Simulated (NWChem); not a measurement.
System: sulfolane (C4H8O2S); SMILES O=S1(=O)CCCC1

```xyz
15

O      1.2112     0.4122     1.5307
S      0.0000     0.0000     0.8022
O     -1.2112    -0.4122     1.5307
C     -0.4427     1.2885    -0.4387
C      0.1011     0.7658    -1.7729
C     -0.1011    -0.7658    -1.7729
C      0.4427    -1.2885    -0.4387
H     -1.5336     1.3600    -0.4331
H     -0.0048     2.2307    -0.1035
H     -0.4078     1.2407    -2.6176
H      1.1692     0.9989    -1.8575
H      0.4078    -1.2407    -2.6176
H     -1.1692    -0.9989    -1.8575
H      0.0048    -2.2307    -0.1035
H      1.5336    -1.3600    -0.4331
```
Atoms are numbered in this order, from 1.

All runs: NWChem. Pople sets run with spherical d functions. Structure relaxed at the B3LYP/6-31G* (spherical d) level. Level: M06-2X/6-31G* with SMD (1 M gas to 1 M solution), gas-phase geometry.

| solvent | dielectric constant | solvation free energy (kcal/mol) | cavity-dispersion-structure term (kcal/mol) | dipole in solution (D) |
|---|---|---|---|---|
| water | 78.4 | -13.0 | 2.0 | 7.27 |
| 1,4-dioxane | 2.21 | -7.9 | -3.0 | 6.05 |
| ethyl acetate | 5.99 | -11.1 | -3.3 | 6.44 |
| tetrahydrofuran | 7.43 | -11.3 | -3.1 | 6.48 |
